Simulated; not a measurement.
# C6H5O2 (ohout): levels of theory

Aim: for C6H5O2 (ohout), compare levels of theory; the runs are relaxing the atoms, single point and phonons.

Program: an electronic-structure code. Level of theory: DFT PBE0, Gaussian basis def2-TZVPD, and further levels as typed in the inputs. These are calculated values, not measurements.

**1. The system as given**

Bond lengths: O1–C2 1.364 Å, C2–C3 1.393 Å, C3–C4 1.397 Å, C4–C5 1.397 Å, C5–C6 1.393 Å, C6–O7 1.364 Å, C2–C8 1.390 Å, C6–C8 1.390 Å, C3–H9 1.085 Å, C4–H10 1.087 Å, C5–H11 1.085 Å, O7–H12 0.971 Å, C8–H13 1.085 Å. Angles (14 of 19 angles, heavy atoms first): O1–C2–C3 121.3°, O1–C2–C8 117.9°, C3–C2–C8 120.9°, C2–C3–C4 119.4°, C3–C4–C5 120.2°, C4–C5–C6 119.4°, C5–C6–O7 121.3°, C5–C6–C8 120.9°, O7–C6–C8 117.9°, C2–C8–C6 119.2°, C2–C3–H9 121.2°, C4–C3–H9 119.3°, C3–C4–H10 119.9°, C5–C4–H10 119.9°.

Coordinates:

```xyz
13

O    -2.2473   -1.4474   -0.2228
C    -1.1493   -0.6461   -0.1084
C    -1.2701    0.7396   -0.0347
C    -0.1202    1.5239    0.0819
C     1.1391    0.9211    0.1239
C     1.2371   -0.4664    0.0486
O     2.4477   -1.0938    0.0862
C     0.0991   -1.2562   -0.0675
H    -2.2418    1.2221   -0.0660
H    -0.2055    2.6060    0.1401
H     2.0237    1.5434    0.2147
H     3.1437   -0.4220    0.1683
H     0.1843   -2.3365   -0.1256
```

**2. Relaxing the atoms: C6H5O2 (ohout), charge -1**

Contents of input.yaml:

```yaml
crystal:
  periodic: [false, false, false]
  atoms:
    - { symbol: O, position_ang: [-2.24733, -1.44743, -0.22279] }
    - { symbol: C, position_ang: [-1.14933, -0.64614, -0.10843] }
    - { symbol: C, position_ang: [-1.27008, 0.73961, -0.03465] }
    - { symbol: C, position_ang: [-0.12018, 1.52388, 0.08191] }
    - { symbol: C, position_ang: [1.13911, 0.92109, 0.12391] }
    - { symbol: C, position_ang: [1.23706, -0.46638, 0.04863] }
    - { symbol: O, position_ang: [2.44774, -1.09376, 0.08621] }
    - { symbol: C, position_ang: [0.09907, -1.25616, -0.06752] }
    - { symbol: H, position_ang: [-2.24178, 1.22214, -0.06604] }
    - { symbol: H, position_ang: [-0.20552, 2.60602, 0.14007] }
    - { symbol: H, position_ang: [2.02367, 1.54344, 0.21469] }
    - { symbol: H, position_ang: [3.14373, -0.42198, 0.1683] }
    - { symbol: H, position_ang: [0.18427, -2.33653, -0.12559] }
total_charge: -1
basis:
  gaussian: { orbitals: def2-TZVPD }
hamiltonian:
  xc: pbe0
relax:
  f_tol: 0.004
  max_steps: 80
output:
  orbitals: {}
```

The run is started by

```
$ dft run input.yaml --threads 4 --pin off --max-ram 10240MiB --backend cpu --events-out ev --progress --plain --runs-dir out
```

Output (excerpt; [...] marks lines left out):

```text
Warning: RAYON_NUM_THREADS=4 ignored (pool sized by the plan → 4); use --threads N
[...]
Functional definition: PBE0
[...]
1667 factors; their error is unknown
[...]
mean field -10390.20562052 eV, -381.8330138199 hartree, gradient 1.4e-5 eV, S^2 0.000000; 0 other end points of the search recorded, 0 dependent functions left out
[...]
reference -10390.20566611 eV, -381.8330154951 hartree; 29, 29 occupied and 318, 318 virtual orbitals, 1667 factors
relax step   1: F+E_penalty+E_count = -10390.20562052 eV  Δ(F+E_penalty+E_count) = +0.000e0 eV  max|allowed force component| = 4.809e0 eV/Å  Δτ_max = 0.0000 Å  (41 SCF iters, accepted)
[...]
relax step   3: F+E_penalty+E_count = -10390.56099532 eV  Δ(F+E_penalty+E_count) = -1.014e-1 eV  max|allowed force component| = 9.060e-1 eV/Å  Δτ_max = 0.0530 Å  (38 SCF iters, accepted)
[...]
relax step   5: F+E_penalty+E_count = -10390.57098605 eV  Δ(F+E_penalty+E_count) = -1.143e-3 eV  max|allowed force component| = 4.132e-2 eV/Å  Δτ_max = 0.0067 Å  (39 SCF iters, accepted)
[...]
relax step   7: F+E_penalty+E_count = -10390.57106225 eV  Δ(F+E_penalty+E_count) = -6.152e-6 eV  max|allowed force component| = 4.925e-3 eV/Å  Δτ_max = 0.0006 Å  (38 SCF iters, accepted)
[...]
relax step   8: F+E_penalty+E_count = -10390.57106244 eV  Δ(F+E_penalty+E_count) = -1.920e-7 eV  max|allowed force component| = 5.803e-3 eV/Å  Δτ_max = 0.0004 Å  (38 SCF iters, accepted)
[...]
1667 factors; their error is unknown
[...]
mean field -10390.57106350 eV, -381.8464436016 hartree, gradient 2.7e-5 eV, S^2 0.000000; 1 other end points of the search recorded, 0 dependent functions left out
[...]
reference -10390.57110975 eV, -381.8464453013 hartree; 29, 29 occupied and 318, 318 virtual orbitals, 1667 factors
Total energy: -10390.57110975 eV, -381.8464453013 hartree
Atom 0 at    -2.253424    -1.403945    -0.220621 Å, force    -0.000008    -0.000002    -0.000085 eV/Å
Atom 1 at    -1.218580    -0.694175    -0.115507 Å, force    -0.000055    -0.000200     0.000226 eV/Å
Atom 2 at    -1.260938     0.745466    -0.033743 Å, force     0.000154     0.000240    -0.000063 eV/Å
Atom 3 at    -0.119221     1.505410     0.080883 Å, force    -0.000280    -0.000088    -0.000007 eV/Å
Atom 4 at     1.154343     0.929818     0.125355 Å, force    -0.000156    -0.000022    -0.000014 eV/Å
Atom 5 at     1.228207    -0.462141     0.048335 Å, force     0.000173    -0.000172    -0.000028 eV/Å
Atom 6 at     2.461183    -1.092160     0.087128 Å, force    -0.000212     0.000352     0.000019 eV/Å
Atom 7 at     0.106722    -1.251015    -0.066747 Å, force     0.000044     0.000104    -0.000053 eV/Å
Atom 8 at    -2.239954     1.214901    -0.066343 Å, force     0.000057    -0.000047    -0.000006 eV/Å
Atom 9 at    -0.204966     2.589304     0.139127 Å, force     0.000122    -0.000024     0.000014 eV/Å
Atom 10 at     2.052479     1.535923     0.216015 Å, force     0.000094     0.000038     0.000003 eV/Å
Atom 11 at     3.121664    -0.399866     0.168243 Å, force     0.000056    -0.000196    -0.000004 eV/Å
Atom 12 at     0.212916    -2.329721    -0.123425 Å, force     0.000011     0.000018    -0.000002 eV/Å
Dipole moment:     1.137020     0.658916     0.108420 e Å
```

Run time: 82 s. Hardware: 4 threads of Intel Xeon 6975P-C (Granite Rapids), shared host; peak memory 1.5 GiB.

The steps of the relaxation:

| step | E - E(step 1) (eV) | largest force component (eV/Å) |
| --- | --- | --- |
| 1 | 0.0000 | 4.8091 |
| 2 | -0.2539 | 2.8788 |
| 3 | -0.3554 | 0.9060 |
| 4 | -0.3642 | 0.2134 |
| 5 | -0.3654 | 0.0413 |
| 6 | -0.3654 | 0.0088 |
| 7 | -0.3654 | 0.0049 |
| 8 | -0.3654 | 0.0058 |
| 9 | -0.3654 | 0.0004 |

Step 1 is the start.

Before: Bond lengths: O1–C2 1.364 Å, C2–C3 1.393 Å, C3–C4 1.397 Å, C4–C5 1.397 Å, C5–C6 1.393 Å, C6–O7 1.364 Å, C2–C8 1.390 Å, C6–C8 1.390 Å, C3–H9 1.085 Å, C4–H10 1.087 Å, C5–H11 1.085 Å, O7–H12 0.971 Å, C8–H13 1.085 Å. Angles (14 of 19 angles, heavy atoms first): O1–C2–C3 121.3°, O1–C2–C8 117.9°, C3–C2–C8 120.9°, C2–C3–C4 119.4°, C3–C4–C5 120.2°, C4–C5–C6 119.4°, C5–C6–O7 121.3°, C5–C6–C8 120.9°, O7–C6–C8 117.9°, C2–C8–C6 119.2°, C2–C3–H9 121.2°, C4–C3–H9 119.3°, C3–C4–H10 119.9°, C5–C4–H10 119.9°.

After: Bond lengths: O1–C2 1.259 Å, C2–C3 1.443 Å, C3–C4 1.376 Å, C4–C5 1.398 Å, C5–C6 1.396 Å, C6–O7 1.385 Å, C2–C8 1.438 Å, C6–C8 1.376 Å, C3–H9 1.086 Å, C4–H10 1.089 Å, C5–H11 1.087 Å, O7–H12 0.960 Å, C8–H13 1.085 Å. Angles (14 of 19 angles, heavy atoms first): O1–C2–C3 122.9°, O1–C2–C8 122.8°, C3–C2–C8 114.3°, C2–C3–C4 122.1°, C3–C4–C5 122.1°, C4–C5–C6 117.2°, C5–C6–O7 119.9°, C5–C6–C8 122.2°, O7–C6–C8 117.8°, C2–C8–C6 122.1°, C2–C3–H9 117.1°, C4–C3–H9 120.8°, C3–C4–H10 119.3°, C5–C4–H10 118.7°.

**3. Single point: LDA, Gaussian basis def2-TZVPD**

It takes the final geometry of step 2.

Contents of input.yaml:

```yaml
crystal:
  periodic: [false, false, false]
  atoms:
    - { symbol: O, position_ang: [-2.25342444, -1.40394534, -0.22062068] }
    - { symbol: C, position_ang: [-1.21858004, -0.69417497, -0.11550722] }
    - { symbol: C, position_ang: [-1.2609383, 0.74546631, -0.0337433] }
    - { symbol: C, position_ang: [-0.1192212, 1.50540951, 0.08088262] }
    - { symbol: C, position_ang: [1.15434339, 0.92981849, 0.1253549] }
    - { symbol: C, position_ang: [1.22820656, -0.46214071, 0.04833528] }
    - { symbol: O, position_ang: [2.46118296, -1.0921595, 0.08712835] }
    - { symbol: C, position_ang: [0.10672222, -1.25101524, -0.06674732] }
    - { symbol: H, position_ang: [-2.23995413, 1.21490136, -0.06634335] }
    - { symbol: H, position_ang: [-0.20496572, 2.58930431, 0.13912714] }
    - { symbol: H, position_ang: [2.05247893, 1.53592271, 0.21601502] }
    - { symbol: H, position_ang: [3.1216638, -0.39986567, 0.16824343] }
    - { symbol: H, position_ang: [0.21291596, -2.32972126, -0.12342487] }
total_charge: -1
basis:
  gaussian: { orbitals: def2-TZVPD }
hamiltonian:
  xc: lda
```

The run is started by

```
$ dft run input.yaml --threads 4 --pin off --max-ram 10240MiB --backend cpu --events-out ev --progress --plain --runs-dir out
```

Output:

```text
Warning: RAYON_NUM_THREADS=4 ignored (pool sized by the plan → 4); use --threads N
Engine: dft, x86_64-unknown-linux-gnu
Functional definition: SPW92
  exchange = slater_x
  correlation = pw_c
1667 factors; their error is unknown
mean field evaluation 1: about -10303.3946 eV, gradient 7.4e1 eV
mean field evaluation 2: about -10165.4919 eV, gradient 1.9e2 eV
mean field evaluation 4: about -10314.6543 eV, gradient 2.2e1 eV
mean field evaluation 8: about -10316.1127 eV, gradient 1.0e0 eV
mean field evaluation 16: about -10316.0687 eV, gradient 2.2e-2 eV
mean field -10316.06867087 eV, -379.1085311719 hartree, gradient 6.5e-5 eV, S^2 0.000000; 0 other end points of the search recorded, 0 dependent functions left out
reference -10316.06873087 eV, -379.1085333770 hartree; 29, 29 occupied and 318, 318 virtual orbitals, 1667 factors
Total energy: -10316.06873087 eV, -379.1085333770 hartree
```

Run time: 2.8 s. Hardware: 4 threads of Intel Xeon 6975P-C (Granite Rapids), shared host; peak memory 0.59 GiB.

**4. Single point: PBE, Gaussian basis def2-TZVPD**

It takes the final geometry of step 2.

input.yaml, as its differences from that of step 3:

```diff
@@ -20,2 +20,2 @@
 hamiltonian:
-  xc: lda
+  xc: pbe
```

The run is started by

```
$ dft run input.yaml --threads 4 --pin off --max-ram 10240MiB --backend cpu --events-out ev --progress --plain --runs-dir out
```

Output:

```text
Warning: RAYON_NUM_THREADS=4 ignored (pool sized by the plan → 4); use --threads N
[... 1 set-up line as earlier in the session ...]
Functional definition: PBE
  parameter kappa = 0.804
  parameter beta = 0.06672455060314922
  exchange = pbe_x(kappa = kappa, mu = beta*pi^2/3)
  correlation = pbe_c(beta = beta)
1667 factors; their error is unknown
mean field evaluation 1: about -10378.3677 eV, gradient 7.2e1 eV
mean field evaluation 2: about -10240.5311 eV, gradient 1.9e2 eV
mean field evaluation 4: about -10388.8910 eV, gradient 2.2e1 eV
mean field evaluation 8: about -10390.3493 eV, gradient 9.4e-1 eV
mean field evaluation 16: about -10390.3015 eV, gradient 2.5e-2 eV
mean field -10390.30154179 eV, -381.8365388616 hartree, gradient 5.3e-5 eV, S^2 0.000000; 0 other end points of the search recorded, 0 dependent functions left out
reference -10390.30160444 eV, -381.8365411638 hartree; 29, 29 occupied and 318, 318 virtual orbitals, 1667 factors
Total energy: -10390.30160444 eV, -381.8365411638 hartree
```

It took 4.2 s on 4 threads of Intel Xeon 6975P-C (Granite Rapids), shared host; peak memory 0.59 GiB.

**5. Single point: r2SCAN, Gaussian basis def2-TZVPD**

It takes the final geometry of step 2.

input.yaml, as its differences from that of step 4:

```diff
@@ -20,2 +20,4 @@
 hamiltonian:
-  xc: pbe
+  xc: r2scan
+output:
+  orbitals: {}
```

The run is started by

```
$ dft run input.yaml --threads 4 --pin off --max-ram 10240MiB --backend cpu --events-out ev --progress --plain --runs-dir out
```

Output:

```text
Warning: RAYON_NUM_THREADS=4 ignored (pool sized by the plan → 4); use --threads N
[... 1 set-up line as earlier in the session ...]
Functional definition: r2SCAN
  parameter k0 = 0.174
  parameter k1 = 0.065
  parameter a1 = 4.9479
  exchange = r2scan_x(k0 = k0, k1 = k1, a1 = a1)
  correlation = r2scan_c
1667 factors; their error is unknown
mean field evaluation 1: about -10387.2071 eV, gradient 6.6e1 eV
mean field evaluation 2: about -10267.7983 eV, gradient 1.7e2 eV
mean field evaluation 4: about -10395.0725 eV, gradient 2.5e1 eV
mean field evaluation 8: about -10396.9228 eV, gradient 8.3e-1 eV
mean field evaluation 16: about -10396.8851 eV, gradient 1.8e-2 eV
mean field -10396.88512720 eV, -382.0784811628 hartree, gradient 1.8e-5 eV, S^2 0.000000; 0 other end points of the search recorded, 0 dependent functions left out
reference -10396.88514824 eV, -382.0784819359 hartree; 29, 29 occupied and 318, 318 virtual orbitals, 1667 factors
Total energy: -10396.88514824 eV, -382.0784819359 hartree
```

Wall time 6.8 s (4 threads of Intel Xeon 6975P-C (Granite Rapids), shared host); peak memory 0.63 GiB.

**6. Single point: custom functional, Gaussian basis def2-TZVPD**

It takes the final geometry of step 2.

input.yaml, as its differences from that of step 5:

```diff
@@ -20,4 +20,2 @@
 hamiltonian:
-  xc: r2scan
-output:
-  orbitals: {}
+  xc: { name: B3LYP }
```

The run is started by

```
$ dft run input.yaml --threads 4 --pin off --max-ram 10240MiB --backend cpu --events-out ev --progress --plain --runs-dir out
```

Output:

```text
Warning: RAYON_NUM_THREADS=4 ignored (pool sized by the plan → 4); use --threads N
[... 1 set-up line as earlier in the session ...]
Functional definition: B3LYP
  parameter a0 = 0.2
  parameter ax = 0.72
  parameter ac = 0.81
  exchange = (1 - a0 - ax)*slater_x + ax*b88_x + a0*exact_x
  correlation = (1 - ac)*vwn_rpa_c + ac*lyp_c
1667 factors; their error is unknown
mean field evaluation 1: about -10393.5176 eV, gradient 6.5e1 eV
mean field evaluation 2: about -10277.3746 eV, gradient 1.7e2 eV
mean field evaluation 4: about -10401.0469 eV, gradient 2.3e1 eV
mean field evaluation 8: about -10402.5797 eV, gradient 5.5e-1 eV
mean field evaluation 16: about -10402.5755 eV, gradient 8.9e-3 eV
mean field -10402.57547004 eV, -382.2875974051 hartree, gradient 3.0e-5 eV, S^2 0.000000; 0 other end points of the search recorded, 0 dependent functions left out
reference -10402.57579382 eV, -382.2876093039 hartree; 29, 29 occupied and 318, 318 virtual orbitals, 1667 factors
Total energy: -10402.57579382 eV, -382.2876093039 hartree
```

It took 5.8 s on 4 threads of Intel Xeon 6975P-C (Granite Rapids), shared host; peak memory 0.91 GiB.

**7. Single point**

It takes the final geometry of step 2.

input.yaml, as its differences from that of step 6:

```diff
@@ -20,2 +20,2 @@
 hamiltonian:
-  xc: { name: B3LYP }
+  xc: { name: wB97X-V }
```

The run is started by

```
$ dft run input.yaml --threads 4 --pin off --max-ram 10240MiB --backend cpu --events-out ev --progress --plain --runs-dir out
```

Output (excerpt; [...] marks lines left out):

```text
Warning: RAYON_NUM_THREADS=4 ignored (pool sized by the plan → 4); use --threads N
[...]
Functional definition: wB97X-V
[...]
      + integral(e_c_pw_opposite_spin*poly(b97_u_opposite, cos0, cos1)) + vv10(b, c)
1667 factors; their error is unknown
544 factors; integrals over basis functions are off by at most 2.4e-5 eV
[...]
mean field -10399.13516977 eV, -382.1611687022 hartree, gradient 3.2e-5 eV, S^2 0.000000; 0 other end points of the search recorded, 0 dependent functions left out
reference -10399.13516680 eV, -382.1611685928 hartree; 29, 29 occupied and 318, 318 virtual orbitals, 1667 factors
Total energy: -10399.13516680 eV, -382.1611685928 hartree
```

It took 13 s on 4 threads of Intel Xeon 6975P-C (Granite Rapids), shared host; peak memory 1.3 GiB.

**8. Single point**

It takes the final geometry of step 2.

input.yaml, as its differences from that of step 7:

```diff
@@ -20,2 +20,4 @@
 hamiltonian:
-  xc: { name: wB97X-V }
+  xc: { name: wB97M-V }
+output:
+  orbitals: {}
```

The run is started by

```
$ dft run input.yaml --threads 4 --pin off --max-ram 10240MiB --backend cpu --events-out ev --progress --plain --runs-dir out
```

Output (excerpt; [...] marks lines left out):

```text
Warning: RAYON_NUM_THREADS=4 ignored (pool sized by the plan → 4); use --threads N
[...]
Functional definition: wB97M-V
[...]
  gx(w, u) = 1 - cx + cx01*u + cx10*w
  gss(w, u) = css00 + css04*u^4 + css10*w + css20*w^2 + css43*w^4*u^3
  gos(w, u) = cos00 + cos10*w + (cos20 + cos21*u)*w^2 + (cos60 + cos61*u)*w^6
[...]
      + integral(e_c_pw_mod_opposite_spin*gos(b97_w_opposite, b97_u_opposite)) + vv10(b, c)
1667 factors; their error is unknown
544 factors; integrals over basis functions are off by at most 2.4e-5 eV
[...]
mean field -10398.88155844 eV, -382.1518486577 hartree, gradient 3.1e-5 eV, S^2 0.000000; 0 other end points of the search recorded, 0 dependent functions left out
reference -10398.88163327 eV, -382.1518514075 hartree; 29, 29 occupied and 318, 318 virtual orbitals, 1667 factors
Total energy: -10398.88163327 eV, -382.1518514075 hartree
```

Wall time 15 s (4 threads of Intel Xeon 6975P-C (Granite Rapids), shared host); peak memory 1.5 GiB.

**9. Single point: Hartree-Fock, Gaussian basis def2-TZVPD**

It takes the final geometry of step 2.

input.yaml, as its differences from that of step 8:

```diff
@@ -20,4 +20,2 @@
 hamiltonian:
-  xc: { name: wB97M-V }
-output:
-  orbitals: {}
+  xc: hf
```

The run is started by

```
$ dft run input.yaml --threads 4 --pin off --max-ram 10240MiB --backend cpu --events-out ev --progress --plain --runs-dir out
```

Output:

```text
Warning: RAYON_NUM_THREADS=4 ignored (pool sized by the plan → 4); use --threads N
[... 1 set-up line as earlier in the session ...]
Functional definition: HF
  exchange = exact_x
  correlation = 0
2185 factors; their error is unknown
mean field evaluation 1: about -10334.8729 eV, gradient 4.4e1 eV
mean field evaluation 2: about -10338.7347 eV, gradient 2.6e1 eV
mean field evaluation 4: about -10339.9906 eV, gradient 1.9e0 eV
mean field evaluation 8: about -10340.0040 eV, gradient 1.3e-1 eV
mean field evaluation 16: about -10340.1945 eV, gradient 4.5e-5 eV
mean field -10340.19447654 eV, -379.9951381774 hartree, gradient 4.5e-5 eV, S^2 0.000000; 0 other end points of the search recorded, 0 dependent functions left out
reference -10340.19447654 eV, -379.9951381774 hartree; 29, 29 occupied and 318, 318 virtual orbitals, 2185 factors
Total energy: -10340.19447654 eV, -379.9951381774 hartree
```

It took 6 s on 4 threads of Intel Xeon 6975P-C (Granite Rapids), shared host; peak memory 1.6 GiB.

**10. Single point: PBE0, Gaussian basis def2-SVP**

It takes the final geometry of step 2.

input.yaml, as its differences from that of step 9:

```diff
@@ -18,4 +18,4 @@
 basis:
-  gaussian: { orbitals: def2-TZVPD }
+  gaussian: { orbitals: def2-SVP }
 hamiltonian:
-  xc: hf
+  xc: pbe0
```

The run is started by

```
$ dft run input.yaml --threads 4 --pin off --max-ram 10240MiB --backend cpu --events-out ev --progress --plain --runs-dir out
```

Output:

```text
Warning: RAYON_NUM_THREADS=4 ignored (pool sized by the plan → 4); use --threads N
[... 2 set-up lines as earlier in the session ...]
  parameter a = 0.25
[... 2 set-up lines as earlier in the session ...]
  exchange = (1 - a)*pbe_x(kappa = kappa, mu = beta*pi^2/3) + a*exact_x
[... 1 set-up line as earlier in the session ...]
1524 factors; their error is unknown
mean field evaluation 1: about -10373.3825 eV, gradient 4.8e1 eV
mean field evaluation 2: about -10369.5167 eV, gradient 6.6e1 eV
mean field evaluation 4: about -10378.6390 eV, gradient 3.5e0 eV
mean field evaluation 8: about -10378.6479 eV, gradient 3.7e-1 eV
mean field evaluation 16: about -10378.6482 eV, gradient 4.0e-5 eV
mean field -10378.64821322 eV, -381.4082869353 hartree, gradient 4.0e-5 eV, S^2 0.000000; 0 other end points of the search recorded, 0 dependent functions left out
reference -10378.64823474 eV, -381.4082877261 hartree; 29, 29 occupied and 108, 108 virtual orbitals, 1524 factors
Total energy: -10378.64823474 eV, -381.4082877261 hartree
```

It took 1.3 s on 4 threads of Intel Xeon 6975P-C (Granite Rapids), shared host; peak memory 0.29 GiB.

**11. Single point: PBE0, Gaussian basis def2-SVPD**

It takes the final geometry of step 2.

input.yaml, as its differences from that of step 10:

```diff
@@ -18,4 +18,6 @@
 basis:
-  gaussian: { orbitals: def2-SVP }
+  gaussian: { orbitals: def2-SVPD }
 hamiltonian:
   xc: pbe0
+output:
+  orbitals: {}
```

The run is started by

```
$ dft run input.yaml --threads 4 --pin off --max-ram 10240MiB --backend cpu --events-out ev --progress --plain --runs-dir out
```

Output (excerpt; [...] marks lines left out):

```text
Warning: RAYON_NUM_THREADS=4 ignored (pool sized by the plan → 4); use --threads N
[... 7 set-up lines as earlier in the session ...]
1704 factors; their error is unknown
mean field evaluation 1: about -10373.8760 eV, gradient 5.2e1 eV
mean field evaluation 2: about -10312.1418 eV, gradient 1.4e2 eV
mean field evaluation 4: about -10379.3355 eV, gradient 1.1e1 eV
mean field evaluation 8: about -10379.7136 eV, gradient 3.6e-1 eV
mean field evaluation 16: about -10379.6666 eV, gradient 2.2e-3 eV
mean field -10379.66661164 eV, -381.4457123870 hartree, gradient 8.1e-5 eV, S^2 0.000000; 0 other end points of the search recorded, 0 dependent functions left out
reference -10379.66665114 eV, -381.4457138388 hartree; 29, 29 occupied and 177, 177 virtual orbitals, 1704 factors
Total energy: -10379.66665114 eV, -381.4457138388 hartree
```

Wall time 2.8 s (4 threads of Intel Xeon 6975P-C (Granite Rapids), shared host); peak memory 0.57 GiB.

**12. Single point: PBE0, Gaussian basis def2-TZVP**

It takes the final geometry of step 2.

input.yaml, as its differences from that of step 11:

```diff
@@ -18,6 +18,4 @@
 basis:
-  gaussian: { orbitals: def2-SVPD }
+  gaussian: { orbitals: def2-TZVP }
 hamiltonian:
   xc: pbe0
-output:
-  orbitals: {}
```

The run is started by

```
$ dft run input.yaml --threads 4 --pin off --max-ram 10240MiB --backend cpu --events-out ev --progress --plain --runs-dir out
```

Output (excerpt; [...] marks lines left out):

```text
Warning: RAYON_NUM_THREADS=4 ignored (pool sized by the plan → 4); use --threads N
[... 7 set-up lines as earlier in the session ...]
1602 factors; their error is unknown
mean field evaluation 1: about -10383.2109 eV, gradient 5.8e1 eV
mean field evaluation 2: about -10373.5879 eV, gradient 8.6e1 eV
mean field evaluation 4: about -10390.3079 eV, gradient 6.5e0 eV
mean field evaluation 8: about -10390.3997 eV, gradient 2.2e-1 eV
mean field evaluation 16: about -10390.4088 eV, gradient 7.7e-4 eV
mean field -10390.40884218 eV, -381.8404820779 hartree, gradient 3.8e-5 eV, S^2 0.000000; 0 other end points of the search recorded, 0 dependent functions left out
reference -10390.40887389 eV, -381.8404832435 hartree; 29, 29 occupied and 249, 249 virtual orbitals, 1602 factors
Total energy: -10390.40887389 eV, -381.8404832435 hartree
```

Wall time 3.3 s (4 threads of Intel Xeon 6975P-C (Granite Rapids), shared host); peak memory 0.63 GiB.

(Part 1 of 2 ends here.)
